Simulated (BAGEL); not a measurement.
**A workflow on InPH4O (SMILES O[PH][InH2])**

Wanted: a series of 15 runs (PBE0/ANO-RCC-VDZP, RI-MP2/ANO-RCC-VDZP) of H4InOP. 

Program for the calculation: BAGEL 1.2.2.

1 further run of the same task is left out (set aside as unsound or not needed).

**1. The system as given**

InPH4O has 7 atoms, charge 0, and is taken as a singlet. As SMILES, `O[PH][InH2]`. One bond was lengthened or shortened from a relaxed shape.

Bond lengths: O1–P2 1.670 Å, P2–In3 2.503 Å, O1–H4 0.816 Å, P2–H5 1.430 Å, In3–H6 1.723 Å, In3–H7 1.728 Å. Angles: O1–P2–In3 100.9°, O1–P2–H5 100.1°, In3–P2–H5 92.3°, P2–O1–H4 109.0°, P2–In3–H6 120.5°, P2–In3–H7 117.4°, H6–In3–H7 122.0°.

**2. The energy at PBE0/ANO-RCC-VDZP (DKH2, density fitting with AutoAux) (run 1)**

Contents of input.json:

```json
{ "bagel" : [

{
  "title" : "molecule",
  "basis" : "ano-rcc-vdzp.json",
  "df_basis" : "ano-rcc-vdzp-autoaux.json",
  "angstrom" : true,
  "dkh" : true,
  "geometry" : [
    { "atom" : "O", "xyz" : [   -1.962976,    0.171636,    0.001031 ] },
    { "atom" : "P", "xyz" : [   -0.741276,   -0.345264,   -1.013669 ] },
    { "atom" : "In", "xyz" : [    1.278424,    0.390636,    0.267731 ] },
    { "atom" : "H", "xyz" : [   -2.634300,    0.311800,   -0.441900 ] },
    { "atom" : "H", "xyz" : [   -0.602176,   -1.697364,   -0.570369 ] },
    { "atom" : "H", "xyz" : [    1.159724,    1.647936,    1.439831 ] },
    { "atom" : "H", "xyz" : [    2.791624,   -0.330964,   -0.151669 ] }
  ]
},
{
  "title" : "ks",
  "xc_func" : "pbe0"
},
{
  "title" : "print",
  "file" : "orbitals.molden",
  "orbitals" : true
}

]}
```

The basis set ANO-RCC-VDZP is read from a file made from the Basis Set Exchange's data (not shown).

Run with:

```
$ BAGEL_NUM_THREADS=1 BAGEL input.json > input.out
```

Standard output:

```text
* using 1 threads per process

  ===============================================================
  ===============================================================

  *** Geometry ***

  { "atom" : "O", "xyz" : [     -3.709487,      0.324345,      0.001948 ] },
  { "atom" : "P", "xyz" : [     -1.400809,     -0.652454,     -1.915557 ] },
  { "atom" : "In", "xyz" : [      2.415871,      0.738195,      0.505938 ] },
  { "atom" : "H", "xyz" : [     -4.978106,      0.589217,     -0.835070 ] },
  { "atom" : "H", "xyz" : [     -1.137948,     -3.207553,     -1.077841 ] },
  { "atom" : "H", "xyz" : [      2.191561,      3.114148,      2.720886 ] },
  { "atom" : "H", "xyz" : [      5.275405,     -0.625431,     -0.286613 ] },

  Number of auxiliary basis functions:     1071

  Since a DF basis is specified, we compute 2- and 3-index integrals:
    o Being stored without compression. Storage requirement is 0.077 GB

  Number of basis functions:       95
  Number of electrons      :       76

    * METHOD: MOLECULE                             2.29

  *** Kohn-Sham DFT ***

    * Removing 11418 points whose weight is below 1.00e-10
    * Grid points: 92924

  === Nuclear Repulsion ===
   326.0127725335

       - DIIS with orbital gradients will be used.

  === KS iteration (pbe0 / ano-rcc-vdzp.json) ===
      0      -6154.45558553          0.09234814           0.76
      1      -6020.72686837          0.23394016           0.74
      2      -5916.22442679          0.10333728           0.76
      3      -6055.53461815          0.18877738           0.75
      4      -6063.13432976          0.17913373           0.76
      5      -6064.73066974          0.17932289           0.76
      6      -6065.00437704          0.17863084           0.77
      7      -6061.93572000          0.18703763           0.78
      8      -5992.33747159          0.11225079           0.75
      9      -6082.41682673          0.14983970           0.75
     10      -6125.48379007          0.16763804           0.75
     11      -6124.67595983          0.17041566           0.74
     12      -6124.76516484          0.17023785           0.76
     13      -6124.71626171          0.17039801           0.74
     14      -5992.63018266          0.11359674           0.74
     15      -6078.40288720          0.15763802           0.74
     16      -6126.69916865          0.16526613           0.74
     17      -6126.46382153          0.16575899           0.75
     18      -6125.49308038          0.16845913           0.74
     19      -6125.18307198          0.17040739           0.74
     20      -5992.83451121          0.11508799           0.74
     21      -6081.04810492          0.15226193           0.73
     22      -6127.43144722          0.16481075           0.75
     23      -6127.03896742          0.16425273           0.74
     24      -6127.66944234          0.16591599           0.75
     25      -6127.37725164          0.16418832           0.74
     26      -5992.66910875          0.11385066           0.74
[... 60 lines of this table left out ...]
     87      -6079.54066074          0.15539228           0.81
     88      -6126.09507024          0.16561571           0.81
     89      -6127.54105190          0.16626666           0.82
     90      -6127.50230474          0.16631067           0.81
     91      -6125.94971765          0.16656112           0.79
     92      -5992.88372895          0.11539262           0.78
     93      -6083.18920769          0.15772451           0.80
     94      -6125.33863768          0.16731136           0.79
     95      -6125.57608001          0.16590920           0.80
     96      -6125.58829449          0.16617075           0.80
     97      -6125.51570255          0.16711291           0.77
     98      -5992.78128966          0.11478166           0.81
     99      -6080.90809310          0.15166888           0.80
    * Max iteration reached in SCF.

    * Permanent dipole moment:
           ( -117.256668,   -26.422573,   -43.327150) a.u.

    * METHOD: KS                                  79.08

    * METHOD: PRINT                                0.02

  ===============================================================
```

Wall time 82 s (1 thread of Arm Neoverse V1, shared host); peak memory 0.54 GiB.

The iterations ended before the threshold was met.

**3. Bond 4-1 at 0.960 A: the energy at RI-MP2/ANO-RCC-VDZP (DKH2, density fitting with AutoAux) (run 2)**

Contents of input.json:

```json
{ "bagel": [

{
  "title": "molecule",
  "basis": "ano-rcc-vdzp.json",
  "df_basis": "ano-rcc-vdzp-autoaux.json",
  "angstrom": "true",
  "dkh": "true",
  "geometry": [
    { "atom": "O", "xyz": [      -1.844483,       0.146897,       0.079211 ] },
    { "atom": "P", "xyz": [      -0.622783,      -0.370003,      -0.935489 ] },
    { "atom": "In", "xyz": [       1.396917,       0.365897,       0.345911 ] },
    { "atom": "H", "xyz": [      -2.634300,       0.311800,      -0.441900 ] },
    { "atom": "H", "xyz": [      -0.483683,      -1.722103,      -0.492189 ] },
    { "atom": "H", "xyz": [       1.278217,       1.623197,       1.518011 ] },
    { "atom": "H", "xyz": [       2.910117,      -0.355703,      -0.073489 ] }
  ]
},

{
  "title": "hf"
},

{
  "title": "mp2",
  "ncore": 24
}

]}
```

The basis set ANO-RCC-VDZP is read from a file made from the Basis Set Exchange's data (not shown).

Run with:

```
$ BAGEL_NUM_THREADS=1 BAGEL input.json > input.out
```

Standard output:

```text
* using 1 threads per process

  ===============================================================
  ===============================================================

  *** Geometry ***

  { "atom" : "O", "xyz" : [     -3.485568,      0.277595,      0.149687 ] },
  { "atom" : "P", "xyz" : [     -1.176889,     -0.699204,     -1.767818 ] },
  { "atom" : "In", "xyz" : [      2.639791,      0.691445,      0.653677 ] },
  { "atom" : "H", "xyz" : [     -4.978106,      0.589217,     -0.835070 ] },
  { "atom" : "H", "xyz" : [     -0.914028,     -3.254303,     -0.930102 ] },
  { "atom" : "H", "xyz" : [      2.415480,      3.067398,      2.868625 ] },
  { "atom" : "H", "xyz" : [      5.499324,     -0.672181,     -0.138874 ] },

  Number of auxiliary basis functions:     1071

  Since a DF basis is specified, we compute 2- and 3-index integrals:
    o Being stored without compression. Storage requirement is 0.077 GB

  Number of basis functions:       95
  Number of electrons      :       76

    * METHOD: MOLECULE                             2.33

  *** RHF ***

  === Nuclear Repulsion ===
   324.8470025728

      * DIIS with orbital gradients will be used.

  === RHF iteration (ano-rcc-vdzp.json) ===
      0      -6295.63707020          0.01987420           0.46
      1      -6295.75450390          0.01622646           0.45
      2      -6295.89033078          0.00122029           0.45
      3      -6295.89227866          0.00045455           0.44
      4      -6295.89246701          0.00013204           0.45
      5      -6295.89249941          0.00004353           0.46
      6      -6295.89250297          0.00001671           0.46
      7      -6295.89250368          0.00000542           0.46
      8      -6295.89250375          0.00000273           0.44
      9      -6295.89250376          0.00000097           0.43
     10      -6295.89250376          0.00000045           0.43
     11      -6295.89250376          0.00000019           0.45
     12      -6295.89250376          0.00000007           0.45
     13      -6295.89250377          0.00000003           0.45
     14      -6295.89250376          0.00000001           0.45
     15      -6295.89250376          0.00000001           0.44
    * SCF iteration converged.

    * Permanent dipole moment:
           (    0.046315,     0.042962,     0.146667) a.u.

    * METHOD: HF                                   9.07

  *** RHF ***

  === Nuclear Repulsion ===
   324.8470025728

      * DIIS with orbital gradients will be used.

  === RHF iteration (ano-rcc-vdzp.json) ===
      0      -6295.89250376          0.00000000           0.44
    * SCF iteration converged.

    * Permanent dipole moment:
           (    0.046315,     0.042962,     0.146666) a.u.

  === DF-MP2 calculation ===

    * freezing 24 orbitals
    * 3-index integral transformation done
    * assembly done

      MP2 correlation energy:   -0.7236434889      0.14

      MP2 total energy:       -6296.6161472472

    * METHOD: MP2                                  1.76

  ===============================================================
```

Wall time 14 s (1 thread of Arm Neoverse V1, shared host); peak memory 0.32 GiB.

Runs 3 to 4 aren't shown in full; the table further down has their settings and results.

(Part 1 of 2 ends here.)
